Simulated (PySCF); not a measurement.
**Si3H8O2: core binding energies at several levels of theory**

How much do the core binding energies of Si3H8O2 (`O[SiH2]O[SiH2][SiH3]`) depend on the level of theory, and what does each level cost?

Programs: PySCF 2.14.0, with density-fitted response routines of our own. Each step states its level of theory. These are calculated values for one molecule in the gas phase, unless marked as measured. Atoms are numbered from 0 throughout.

## 1. Starting geometry

13 atoms, charge 0, multiplicity 1; geometry from: GFN2-xTB. The atoms were then displaced at random by about 0.01 Å, so the start is not that level's minimum.

Bonds of the start (Å): O0–Si1 1.62, Si1–O2 1.59, O2–Si3 1.68, Si3–Si4 2.27, O0–H5 0.99, Si1–H6 1.45, Si1–H7 1.46, Si3–H8 1.49, Si3–H9 1.46, Si4–H10 1.46, Si4–H11 1.46, Si4–H12 1.47.

## 2. Relaxing the molecule at PBE0-D3(BJ)/def2-SVP

What the job is given:

```
{"job": {"xc": "PBE0", "basis": "def2-SVP", "d3": "d3bj", "grid": 1, "shake": 0.01, "kind": "geom"}, "charge": 0, "multiplicity": 1}
O     -1.449830     1.361870     0.579600
Si    -2.067530     0.048510    -0.146080
O     -0.819390    -0.914510    -0.387630
Si     0.785830    -1.344160    -0.136140
Si     2.095690     0.506910     0.006550
H     -2.044460     2.113420     0.818560
H     -2.985860    -0.641230     0.737450
H     -2.573890     0.368700    -1.472030
H      0.726800    -2.176140     1.097440
H      0.983560    -2.233010    -1.271760
H      3.298890     0.353580    -0.797170
H      1.493950     1.775040    -0.411600
H      2.562070     0.764140     1.372490
```

Launch:

```bash
$ OMP_NUM_THREADS=1 python probes_run.py task.json out
```

The driver reads the jobs from task.json and runs them one after another.

The program printed:

```text
step   0  E = -1022.91047384  max force = 0.046230
step   1  E = -1022.92478802  max force = 0.004184
step   2  E = -1022.92514037  max force = 0.001883
step   3  E = -1022.92562616  max force = 0.004018
step   4  E = -1022.92632371  max force = 0.006512
step   5  E = -1022.92664128  max force = 0.006552
step   6  E = -1022.92714949  max force = 0.001693
step   7  E = -1022.92730296  max force = 0.001297
step   8  E = -1022.92739161  max force = 0.001609
step   9  E = -1022.92756717  max force = 0.002027
step  10  E = -1022.92770894  max force = 0.001994
step  11  E = -1022.92772769  max force = 0.002399
step  12  E = -1022.92791304  max force = 0.001311
step  13  E = -1022.92797991  max force = 0.000797
step  14  E = -1022.92802032  max force = 0.000421
step  15  E = -1022.92802591  max force = 0.000428
optimisation converged
```

Wall time 90 s (1 thread of Arm Neoverse V1, shared host); peak memory 0.51 GiB.

The steps of the relaxation:

| step | energy from step 0 (eV) | largest force component (eV/Å) |
| --- | --- | --- |
| 0 | 0.0000 | 2.3772 |
| 1 | -0.3895 | 0.2152 |
| 2 | -0.3991 | 0.0968 |
| 3 | -0.4123 | 0.2066 |
| 4 | -0.4313 | 0.3349 |
| 5 | -0.4399 | 0.3369 |
| 6 | -0.4538 | 0.0871 |
| 7 | -0.4579 | 0.0667 |
| 8 | -0.4604 | 0.0827 |
| 9 | -0.4651 | 0.1042 |
| 10 | -0.4690 | 0.1025 |
| 11 | -0.4695 | 0.1234 |
| 12 | -0.4745 | 0.0674 |
| 13 | -0.4764 | 0.0410 |
| 14 | -0.4775 | 0.0216 |
| 15 | -0.4776 | 0.0220 |

Close pairs (by a distance rule), those that changed most:

```
   bond  before (Å)  after (Å)  change (Å)
Si3–Si4       2.272      2.350      +0.078
 Si1–O2       1.595      1.643      +0.048
Si4–H10       1.455      1.500      +0.045
 Si1–H6       1.449      1.491      +0.042
 O0–Si1       1.623      1.664      +0.041
 Si3–H9       1.456      1.494      +0.039
 Si1–H7       1.455      1.491      +0.036
Si4–H11       1.465      1.494      +0.029
```

The final coordinates are the input of the step that follows.

| at the end point | value |
| --- | --- |
| point group (found at 0.08 Å tolerance) | C1 |
| rotational constants (GHz, main isotopes) | 3.450, 1.595, 1.137 |
| dipole moment (D) | 2.05 |

## 3. X-ray photoelectron lines: SCAN, X2C

What the job is given:

```
{"job": {"kind": "xps"}, "charge": 0, "multiplicity": 1}
O     -1.129698     1.353921     0.471874
Si    -2.037060     0.034805     0.018397
O     -0.939914    -1.097011    -0.444578
Si     0.702023    -1.399904    -0.354133
Si     1.935722     0.552488     0.079646
H     -1.558953     2.197450     0.635933
H     -2.844531    -0.481235     1.160586
H     -2.931546     0.361711    -1.128449
H      0.955869    -2.414076     0.716712
H      1.128891    -1.995812    -1.656110
H      3.386323     0.191570    -0.048422
H      1.634016     1.616318    -0.924261
H      1.705411     1.064608     1.462367
```

Method: delta-SCF UKS SCAN, pcX-2 on the ionised atom, pcseg-1 elsewhere, spin-free X2C.

The program printed:

```text
ground state, core basis on atom 0 (O), 153 functions
  cycle   1  E = -1025.32038333  |g| = 1.05e+00
  cycle   2  E = -1024.64978195  |g| = 2.12e+00
  cycle   3  E = -1025.51440455  |g| = 1.24e-01
  cycle   4  E = -1025.51710324  |g| = 7.46e-02
  cycle   5  E = -1025.51815893  |g| = 2.63e-02
  cycle   6  E = -1025.51828432  |g| = 5.91e-03
  cycle   7  E = -1025.51829204  |g| = 1.42e-03
  cycle   8  E = -1025.51829476  |g| = 1.86e-04
  E(ground) = -1025.61751469 Eh
hole in O 1s of atom 0
  cycle   1  E = -1004.90350813  |g| = 2.22e+00
  cycle   2  E = -1002.97484779  |g| = 2.49e+00
  cycle   3  E = -1005.49027559  |g| = 6.71e-01
  cycle   4  E = -1005.66182675  |g| = 3.54e-01
  cycle   5  E = -1005.69640497  |g| = 2.24e-01
  cycle   6  E = -1005.71525870  |g| = 3.50e-02
  cycle   7  E = -1005.71611806  |g| = 7.76e-03
  cycle   8  E = -1005.71615667  |g| = 1.54e-03
  cycle   9  E = -1005.71615728  |g| = 6.52e-04
  cycle  10  E = -1005.71615760  |g| = 1.52e-04
  E(ion) = -1005.81606959 Eh   <S^2> = 0.7614   hole on atom = 1.000   binding energy = 538.825 eV
ground state, core basis on atom 1 (Si), 164 functions
  cycle   1  E = -1025.59381742  |g| = 2.98e-01
  cycle   2  E = -1025.59252241  |g| = 1.20e-01
  cycle   3  E = -1025.59128582  |g| = 1.40e-01
  cycle   4  E = -1025.59485292  |g| = 1.88e-02
  cycle   5  E = -1025.59490889  |g| = 3.66e-03
  cycle   6  E = -1025.59491120  |g| = 9.94e-04
  cycle   7  E = -1025.59491100  |g| = 1.28e-04
  E(ground) = -1025.65579159 Eh
hole in Si 1s of atom 1
  cycle   1  E = -956.62762131  |g| = 4.35e+00
  cycle   2  E = -954.81838678  |g| = 2.63e+00
  cycle   3  E = -950.31885664  |g| = 2.51e+00
  cycle   4  E = -957.56002853  |g| = 4.74e-01
  cycle   5  E = -957.57490266  |g| = 4.87e-01
  cycle   6  E = -957.66069084  |g| = 1.31e-01
  cycle   7  E = -957.66926664  |g| = 2.85e-02
  cycle   8  E = -957.66947960  |g| = 2.22e-02
  cycle   9  E = -957.66966166  |g| = 6.51e-03
  cycle  10  E = -957.66968389  |g| = 6.94e-04
  cycle  11  E = -957.66968169  |g| = 2.18e-04
  E(ion) = -957.73839654 Eh   <S^2> = 0.7520   hole on atom = 1.000   binding energy = 1848.126 eV
hole in Si 2p of atom 1
  cycle   1  E = -1021.29392395  |g| = 1.23e+00
  cycle   2  E = -1021.01072922  |g| = 1.22e+00
  cycle   3  E = -1021.54062485  |g| = 3.64e-01
  cycle   4  E = -1021.59599949  |g| = 1.77e-01
  cycle   5  E = -1021.60646335  |g| = 5.95e-02
  cycle   6  E = -1021.60801202  |g| = 1.69e-02
  cycle   7  E = -1021.60809362  |g| = 9.96e-03
  cycle   8  E = -1021.60812938  |g| = 1.74e-03
  cycle   9  E = -1021.60813051  |g| = 3.98e-04
  E(ion) = -1021.68013921 Eh   <S^2> = 0.7518   hole on atom = 1.003   binding energy = 108.183 eV
  2p3/2 = 108.015 eV   2p1/2 = 108.642 eV
ground state, core basis on atom 2 (O), 153 functions
  cycle   1  E = -1025.52163968  |g| = 1.13e-01
  cycle   2  E = -1025.51914541  |g| = 1.37e-01
  cycle   3  E = -1025.52205035  |g| = 5.24e-02
  cycle   4  E = -1025.52251842  |g| = 5.20e-03
  cycle   5  E = -1025.52252605  |g| = 6.04e-04
  cycle   6  E = -1025.52252663  |g| = 1.58e-04
  E(ground) = -1025.62147111 Eh
hole in O 1s of atom 2
  cycle   1  E = -1004.91979073  |g| = 2.23e+00
  cycle   2  E = -1004.41695545  |g| = 2.22e+00
  cycle   3  E = -1005.70217880  |g| = 3.99e-01
  cycle   4  E = -1005.74751671  |g| = 1.38e-01
  cycle   5  E = -1005.75521091  |g| = 7.22e-02
  cycle   6  E = -1005.75702713  |g| = 1.75e-02
  cycle   7  E = -1005.75720155  |g| = 3.32e-03
  cycle   8  E = -1005.75720958  |g| = 9.71e-04
  cycle   9  E = -1005.75721041  |g| = 3.72e-04
  E(ion) = -1005.85633931 Eh   <S^2> = 0.7620   hole on atom = 1.000   binding energy = 537.837 eV
ground state, core basis on atom 3 (Si), 164 functions
  cycle   1  E = -1025.58259407  |g| = 3.09e-01
  cycle   2  E = -1025.57665579  |g| = 2.14e-01
  cycle   3  E = -1025.57813895  |g| = 1.89e-01
  cycle   4  E = -1025.58493339  |g| = 1.62e-02
  cycle   5  E = -1025.58497821  |g| = 4.14e-03
  cycle   6  E = -1025.58498149  |g| = 1.13e-03
  cycle   7  E = -1025.58498171  |g| = 3.18e-04
  E(ground) = -1025.64543546 Eh
hole in Si 1s of atom 3
  cycle   1  E = -956.63860661  |g| = 4.35e+00
  cycle   2  E = -955.15915555  |g| = 2.50e+00
  cycle   3  E = -953.66779105  |g| = 2.18e+00
  cycle   4  E = -957.59235206  |g| = 4.69e-01
  cycle   5  E = -957.62209578  |g| = 4.45e-01
  cycle   6  E = -957.69410637  |g| = 1.20e-01
  cycle   7  E = -957.70171815  |g| = 1.80e-02
  cycle   8  E = -957.70184890  |g| = 1.18e-02
  cycle   9  E = -957.70189780  |g| = 4.13e-03
  cycle  10  E = -957.70190407  |g| = 7.18e-04
  cycle  11  E = -957.70190659  |g| = 1.25e-04
  E(ion) = -957.77008528 Eh   <S^2> = 0.7522   hole on atom = 1.000   binding energy = 1846.982 eV
hole in Si 2p of atom 3
  cycle   1  E = -1021.29968078  |g| = 1.23e+00
  cycle   2  E = -1020.56236356  |g| = 1.38e+00
  cycle   3  E = -1021.49661619  |g| = 4.62e-01
  cycle   4  E = -1021.62031285  |g| = 1.40e-01
  cycle   5  E = -1021.62375356  |g| = 1.11e-01
  cycle   6  E = -1021.62852340  |g| = 2.33e-02
  cycle   7  E = -1021.62868501  |g| = 1.38e-02
  cycle   8  E = -1021.62876315  |g| = 2.02e-03
  cycle   9  E = -1021.62876459  |g| = 4.81e-04
  E(ion) = -1021.69995275 Eh   <S^2> = 0.7514   hole on atom = 1.002   binding energy = 107.362 eV
  2p3/2 = 107.110 eV   2p1/2 = 107.735 eV
ground state, core basis on atom 4 (Si), 164 functions
  cycle   1  E = -1025.57673752  |g| = 2.87e-01
  cycle   2  E = -1025.57684913  |g| = 3.32e-02
  cycle   3  E = -1025.57683202  |g| = 2.82e-02
  cycle   4  E = -1025.57697566  |g| = 1.15e-02
  cycle   5  E = -1025.57700109  |g| = 2.01e-03
  cycle   6  E = -1025.57700152  |g| = 1.91e-04
  E(ground) = -1025.63725470 Eh
hole in Si 1s of atom 4
  cycle   1  E = -956.66347499  |g| = 4.35e+00
  cycle   2  E = -956.82460692  |g| = 2.09e+00
  cycle   3  E = -957.43098957  |g| = 6.94e-01
  cycle   4  E = -957.66213923  |g| = 3.91e-01
  cycle   5  E = -957.71640057  |g| = 1.79e-01
  cycle   6  E = -957.72999928  |g| = 1.98e-02
  cycle   7  E = -957.73014848  |g| = 9.00e-03
  cycle   8  E = -957.73017162  |g| = 6.12e-03
  cycle   9  E = -957.73018270  |g| = 1.26e-03
  cycle  10  E = -957.73018519  |g| = 1.98e-04
  E(ion) = -957.79843329 Eh   <S^2> = 0.7525   hole on atom = 1.000   binding energy = 1845.988 eV
hole in Si 2p of atom 4
  cycle   1  E = -1021.32100458  |g| = 1.23e+00
  cycle   2  E = -1021.24353531  |g| = 1.04e+00
  cycle   3  E = -1021.61928820  |g| = 2.33e-01
  cycle   4  E = -1021.64027076  |g| = 1.63e-01
  cycle   5  E = -1021.64950448  |g| = 4.65e-02
  cycle   6  E = -1021.65063770  |g| = 5.13e-03
  cycle   7  E = -1021.65064701  |g| = 4.08e-03
  cycle   8  E = -1021.65065334  |g| = 1.08e-03
  cycle   9  E = -1021.65065417  |g| = 2.04e-04
  E(ion) = -1021.72311266 Eh   <S^2> = 0.7522   hole on atom = 1.002   binding energy = 106.509 eV
  2p3/2 = 106.294 eV   2p1/2 = 106.917 eV
```

Run time: 43 s. Hardware: 1 thread of Arm Neoverse V1, shared host; peak memory 0.67 GiB.

Binding energies by hole, beside the orbital energy of the ground state; the difference holds orbital relaxation and, for a density functional, its self-interaction error:

| hole | stands for | environment | ΔSCF (eV; 2p as the shell's mean) | −ε (eV) | ⟨S²⟩ |
| --- | --- | --- | --- | --- | --- |
| O1s on O0 | O0 | oxygen bonded to Si, H | 538.82 | 516.9 | 0.761 |
| Si1s on Si1 | Si1 | silicon bonded to 2 O, 2 H | 1848.13 | 1794.5 | 0.752 |
| Si2p on Si1 | Si1 | silicon bonded to 2 O, 2 H | 108.22 | 97.2 | 0.752 |
| O1s on O2 | O2 | oxygen bonded to 2 Si | 537.84 | 516.6 | 0.762 |
| Si1s on Si3 | Si3 | silicon bonded to O, Si, 2 H | 1846.98 | 1793.9 | 0.752 |
| Si2p on Si3 | Si3 | silicon bonded to O, Si, 2 H | 107.32 | 96.7 | 0.751 |
| Si1s on Si4 | Si4 | silicon bonded to Si, 3 H | 1845.99 | 1793.0 | 0.752 |
| Si2p on Si4 | Si4 | silicon bonded to Si, 3 H | 106.50 | 95.9 | 0.752 |

With the spin-orbit splitting: Si1 2p3/2 108.02, 2p1/2 108.64 eV; Si3 2p3/2 107.11, 2p1/2 107.74 eV; Si4 2p3/2 106.29, 2p1/2 106.92 eV. The table gives each 2p level as the mean over the whole 2p shell (two parts 2p3/2, one part 2p1/2), which differs a little from the single hole in the log.

## 4. X-ray photoelectron lines: B3LYP, X2C

The job, as its differences from that of step 3:

```diff
@@ -1,2 +1,2 @@
-{"job": {"kind": "xps"}, "charge": 0, "multiplicity": 1}
+{"job": {"kind": "xps", "xc": "B3LYP"}, "charge": 0, "multiplicity": 1}
 O     -1.129698     1.353921     0.471874
```

Level: delta-SCF UKS B3LYP, pcX-2 on the ionised atom, pcseg-1 elsewhere, spin-free X2C.

The program printed:

```text
ground state, core basis on atom 0 (O), 153 functions
  cycle   1  E = -1025.46124998  |g| = 1.05e+00
  cycle   2  E = -1024.98296614  |g| = 1.89e+00
  cycle   3  E = -1025.65275654  |g| = 8.92e-02
  cycle   4  E = -1025.65405363  |g| = 6.04e-02
  cycle   5  E = -1025.65472555  |g| = 1.71e-02
  cycle   6  E = -1025.65477971  |g| = 2.15e-03
  cycle   7  E = -1025.65478272  |g| = 4.36e-04
  E(ground) = -1025.65468335 Eh
hole in O 1s of atom 0
  cycle   1  E = -1005.05472703  |g| = 2.23e+00
  cycle   2  E = -1004.05081585  |g| = 2.35e+00
  cycle   3  E = -1005.75773834  |g| = 4.72e-01
  cycle   4  E = -1005.82479477  |g| = 2.96e-01
  cycle   5  E = -1005.85511423  |g| = 1.24e-01
  cycle   6  E = -1005.86080125  |g| = 1.81e-02
  cycle   7  E = -1005.86101688  |g| = 3.70e-03
  cycle   8  E = -1005.86102632  |g| = 9.17e-04
  cycle   9  E = -1005.86102749  |g| = 3.78e-04
  E(ion) = -1005.86091848 Eh   <S^2> = 0.7566   hole on atom = 1.000   binding energy = 538.616 eV
ground state, core basis on atom 1 (Si), 164 functions
  cycle   1  E = -1025.70482059  |g| = 1.74e-01
  cycle   2  E = -1025.70474740  |g| = 7.07e-02
  cycle   3  E = -1025.70487982  |g| = 5.71e-02
  cycle   4  E = -1025.70543045  |g| = 1.36e-02
  cycle   5  E = -1025.70546193  |g| = 1.37e-03
  cycle   6  E = -1025.70546252  |g| = 5.17e-04
  cycle   7  E = -1025.70546213  |g| = 4.42e-05
  E(ground) = -1025.70566559 Eh
hole in Si 1s of atom 1
  cycle   1  E = -956.77621429  |g| = 4.39e+00
  cycle   2  E = -957.01045382  |g| = 2.06e+00
  cycle   3  E = -957.59063306  |g| = 7.33e-01
  cycle   4  E = -957.78694224  |g| = 3.60e-01
  cycle   5  E = -957.83096132  |g| = 1.06e-01
  cycle   6  E = -957.83597178  |g| = 1.59e-02
  cycle   7  E = -957.83601174  |g| = 1.19e-02
  cycle   8  E = -957.83606428  |g| = 1.09e-03
  cycle   9  E = -957.83606514  |g| = 1.99e-04
  E(ion) = -957.83622870 Eh   <S^2> = 0.7516   hole on atom = 1.000   binding energy = 1846.821 eV
hole in Si 2p of atom 1
  cycle   1  E = -1021.41212807  |g| = 1.23e+00
  cycle   2  E = -1021.42019271  |g| = 9.99e-01
  cycle   3  E = -1021.69604704  |g| = 2.86e-01
  cycle   4  E = -1021.72442969  |g| = 1.12e-01
  cycle   5  E = -1021.72885270  |g| = 2.64e-02
  cycle   6  E = -1021.72916067  |g| = 8.56e-03
  cycle   7  E = -1021.72918782  |g| = 1.61e-03
  cycle   8  E = -1021.72918899  |g| = 3.65e-04
  E(ion) = -1021.72935433 Eh   <S^2> = 0.7521   hole on atom = 1.002   binding energy = 108.201 eV
  2p3/2 = 108.032 eV   2p1/2 = 108.655 eV
ground state, core basis on atom 2 (O), 153 functions
  cycle   1  E = -1025.65779733  |g| = 7.38e-02
  cycle   2  E = -1025.65733830  |g| = 6.58e-02
  cycle   3  E = -1025.65789781  |g| = 3.66e-02
  cycle   4  E = -1025.65812055  |g| = 3.38e-03
  cycle   5  E = -1025.65812379  |g| = 3.20e-04
  E(ground) = -1025.65792499 Eh
hole in O 1s of atom 2
  cycle   1  E = -1005.07184796  |g| = 2.24e+00
  cycle   2  E = -1004.71368986  |g| = 2.17e+00
  cycle   3  E = -1005.87501545  |g| = 3.04e-01
  cycle   4  E = -1005.90069798  |g| = 8.52e-02
  cycle   5  E = -1005.90302283  |g| = 4.35e-02
  cycle   6  E = -1005.90369482  |g| = 5.65e-03
  cycle   7  E = -1005.90371419  |g| = 1.16e-03
  cycle   8  E = -1005.90371511  |g| = 2.89e-04
  E(ion) = -1005.90350415 Eh   <S^2> = 0.7567   hole on atom = 1.000   binding energy = 537.545 eV
ground state, core basis on atom 3 (Si), 164 functions
  cycle   1  E = -1025.69395918  |g| = 1.80e-01
  cycle   2  E = -1025.69229091  |g| = 1.28e-01
  cycle   3  E = -1025.69362723  |g| = 8.82e-02
  cycle   4  E = -1025.69504455  |g| = 1.06e-02
  cycle   5  E = -1025.69506349  |g| = 1.85e-03
  cycle   6  E = -1025.69506535  |g| = 4.90e-04
  E(ground) = -1025.69498939 Eh
hole in Si 1s of atom 3
  cycle   1  E = -956.78759770  |g| = 4.39e+00
  cycle   2  E = -957.04003750  |g| = 2.05e+00
  cycle   3  E = -957.64491670  |g| = 6.38e-01
  cycle   4  E = -957.83621802  |g| = 2.76e-01
  cycle   5  E = -957.86268169  |g| = 1.34e-01
  cycle   6  E = -957.87026839  |g| = 9.74e-03
  cycle   7  E = -957.87030143  |g| = 4.04e-03
  cycle   8  E = -957.87030688  |g| = 1.57e-03
  cycle   9  E = -957.87030680  |g| = 2.10e-04
  E(ion) = -957.87016998 Eh   <S^2> = 0.7518   hole on atom = 1.000   binding energy = 1845.607 eV
hole in Si 2p of atom 3
  cycle   1  E = -1021.41859276  |g| = 1.23e+00
  cycle   2  E = -1021.38228386  |g| = 1.02e+00
  cycle   3  E = -1021.73030624  |g| = 1.97e-01
  cycle   4  E = -1021.74717147  |g| = 1.11e-01
  cycle   5  E = -1021.75103688  |g| = 4.20e-02
  cycle   6  E = -1021.75188158  |g| = 2.41e-03
  cycle   7  E = -1021.75188286  |g| = 1.59e-03
  cycle   8  E = -1021.75188389  |g| = 4.92e-04
  E(ion) = -1021.75175938 Eh   <S^2> = 0.7517   hole on atom = 1.002   binding energy = 107.301 eV
  2p3/2 = 107.053 eV   2p1/2 = 107.674 eV
ground state, core basis on atom 4 (Si), 164 functions
  cycle   1  E = -1025.68711261  |g| = 1.63e-01
  cycle   2  E = -1025.68720796  |g| = 3.30e-02
  cycle   3  E = -1025.68722199  |g| = 2.45e-02
  cycle   4  E = -1025.68730762  |g| = 1.04e-02
  cycle   5  E = -1025.68732538  |g| = 8.38e-04
  cycle   6  E = -1025.68732654  |g| = 9.25e-05
  E(ground) = -1025.68723696 Eh
hole in Si 1s of atom 4
  cycle   1  E = -956.81213542  |g| = 4.39e+00
  cycle   2  E = -957.20516826  |g| = 1.98e+00
  cycle   3  E = -957.75418628  |g| = 5.26e-01
  cycle   4  E = -957.86718263  |g| = 2.61e-01
  cycle   5  E = -957.89379585  |g| = 1.11e-01
  cycle   6  E = -957.89883368  |g| = 5.75e-03
  cycle   7  E = -957.89885324  |g| = 2.08e-03
  cycle   8  E = -957.89885419  |g| = 7.71e-04
  cycle   9  E = -957.89885398  |g| = 2.84e-04
  E(ion) = -957.89874284 Eh   <S^2> = 0.7519   hole on atom = 1.000   binding energy = 1844.619 eV
hole in Si 2p of atom 4
  cycle   1  E = -1021.43965990  |g| = 1.22e+00
  cycle   2  E = -1021.47693878  |g| = 9.53e-01
  cycle   3  E = -1021.76276815  |g| = 1.46e-01
  cycle   4  E = -1021.76952029  |g| = 1.15e-01
  cycle   5  E = -1021.77425669  |g| = 2.80e-02
  cycle   6  E = -1021.77465833  |g| = 1.95e-03
  cycle   7  E = -1021.77465905  |g| = 9.78e-04
  cycle   8  E = -1021.77466040  |g| = 5.44e-04
  cycle   9  E = -1021.77466100  |g| = 1.85e-04
  E(ion) = -1021.77456829 Eh   <S^2> = 0.7527   hole on atom = 1.002   binding energy = 106.469 eV
  2p3/2 = 106.257 eV   2p1/2 = 106.875 eV
```

Run time: 58 s. Hardware: 1 thread of Arm Neoverse V1, shared host; peak memory 0.83 GiB.

Binding energies by hole, beside the orbital energy of the ground state; the difference holds orbital relaxation and, for a density functional, its self-interaction error:

```csv
hole,stands for,environment,ΔSCF (eV; 2p as the shell's mean),−ε (eV),⟨S²⟩
O1s on O0,O0,"oxygen bonded to Si, H",538.62,521.2,0.757
Si1s on Si1,Si1,"silicon bonded to 2 O, 2 H",1846.82,1804.0,0.752
Si2p on Si1,Si1,"silicon bonded to 2 O, 2 H",108.24,99.8,0.752
O1s on O2,O2,oxygen bonded to 2 Si,537.55,520.8,0.757
Si1s on Si3,Si3,"silicon bonded to O, Si, 2 H",1845.61,1803.4,0.752
Si2p on Si3,Si3,"silicon bonded to O, Si, 2 H",107.26,99.2,0.752
Si1s on Si4,Si4,"silicon bonded to Si, 3 H",1844.62,1802.6,0.752
Si2p on Si4,Si4,"silicon bonded to Si, 3 H",106.46,98.5,0.753
```

With the spin-orbit splitting: Si1 2p3/2 108.03, 2p1/2 108.66 eV; Si3 2p3/2 107.05, 2p1/2 107.67 eV; Si4 2p3/2 106.26, 2p1/2 106.88 eV. The table gives each 2p level as the mean over the whole 2p shell (two parts 2p3/2, one part 2p1/2), which differs a little from the single hole in the log.

[end of part 1 of 4]
